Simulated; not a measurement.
# GaNa+ (quartet): trial inputs and their diagnosis at distance Ga1–Na2 = 6.225 Å

2 inputs are run for GaNa+ (quartet) as typed; the log has to tell whether the result can be used and what must change.

The runs use an electronic-structure code, Gaussian basis; the settings change from run to run.

48 further runs of the same task are left out: 15 for a known fault of the program, 29 that didn't finish, 4 set aside as unsound or not needed. Runs told in other sessions of the task aren't counted.

**1. What is computed**

The geometry derives from a PBE0/def2-TZVP stationary point (not a proven minimum). One bond is set to the value named and the two fragments are kept rigid. No spin-orbit coupling is included. The filled d shell of Ga may be among the frozen orbitals whatever the setting's name suggests.

2 atoms, charge 1, spin multiplicity 4.

Atoms are counted from 1 here; the program's logs count them from 0.

No contacts short enough for the rule that draws bonds.

Geometry (Å):

| atom | x (Å) | y (Å) | z (Å) |
| --- | --- | --- | --- |
| Ga1 | 0.0000 | 0.0000 | 0.0000 |
| Na2 | 0.0000 | 0.0000 | 6.2250 |

**2. Try 1**

in.yaml reads:

```yaml
crystal:
  periodic: [false, false, false]
  atoms:
    - {symbol: Ga, position_ang: [0.000000, 0.000000, 0.000000]}
    - {symbol: Na, position_ang: [0.000000, 0.000000, 6.225000]}
basis:
  gaussian: {orbitals: aug-cc-pVDZ}
total_charge: 1
magnetization: {spin_polarized: false, initial_magnetization: 4}
correlation: {active_space: {ras: {orbitals: [8, 4, 41], electrons: 20, max_holes: 2, max_particles: 2}, fixed_orbitals: true}}
accuracy: high
```

Command:

```sh
$ dft run in.yaml --threads 1 --pin off --events-out ev --progress --plain --max-ram 2393MiB
```

Output:

```text
Error: a molecule whose nuclei and cores have a total charge of 42 cannot have a net charge of 1 together with 4 unpaired electrons
```

Wall time 0.03 s (1 thread of Arm Neoverse V1, shared host).

What is wrong: The run was refused. The number of unpaired electrons doesn't fit the electron count. To mend it, make charge and initial_magnetization agree.

**3. Try 2**

in.yaml reads:

```yaml
crystal:
  periodic: [false, false, false]
  atoms:
    - {symbol: Ga, position_ang: [0.000000, 0.000000, 0.000000]}
    - {symbol: Na, position_ang: [0.000000, 0.000000, 6.225000]}
basis:
  gaussian: {orbitals: 6-31G}
total_charge: 1
magnetization: {spin_polarized: false, initial_magnetization: 3}
correlation: {method: fic_mrcisd_q_relaxed, electrons: outside_noble_gas, active_space: {window: {electrons: 3, orbitals: 4}}}
accuracy: high
multiplicity: 3
```

The command is unchanged.

Output:

```text
Error: YAML parse error: error: line 12 column 1: unknown field `multiplicity`, expected one of crystal, accuracy, basis, kpoints, hamiltonian, magnetization, projection, total_charge, correlation, batch, efield, external_charges, scf, relax, neb, saddle, md, ramp, phonons, dielectric, real_time, elastic, magnetic_configurations, gw, evaluate, workflow, output, checkpoint, execution
  --> <input>:12:1
   |
10 | correlation: {method: fic_mrcisd_q_relaxed, electrons: outside_no…
11 | accuracy: high
12 | multiplicity: 3
   | ^ unknown field `multiplicity`, expected one of crystal, accuracy, basis, kpoints, hamiltonian, magnetization, projection, total_charge, correlation, batch, efield, external_charges, scf, relax, neb, saddle, md, ramp, phonons, dielectric, real_time, elastic, magnetic_configurations, gw, evaluate, workflow, output, checkpoint, execution
```

Wall time 0.03 s (1 thread of Arm Neoverse V1, shared host).

Diagnosis: The run was refused. The input holds a key that the program doesn't read here. Fix: remove it or spell it as the reference does.

**4. Summary**

| try | level | ended | cause | time |
| --- | --- | --- | --- | --- |
| 1 | CISD/aug-cc-pVDZ | refused | the number of unpaired electrons doesn't fit the electron count | 0.03 s |
| 2 | MRCISD+Q(relaxed)(3,4)/6-31G | refused | the input holds a key that the program doesn't read here | 0.03 s |

2 refused.
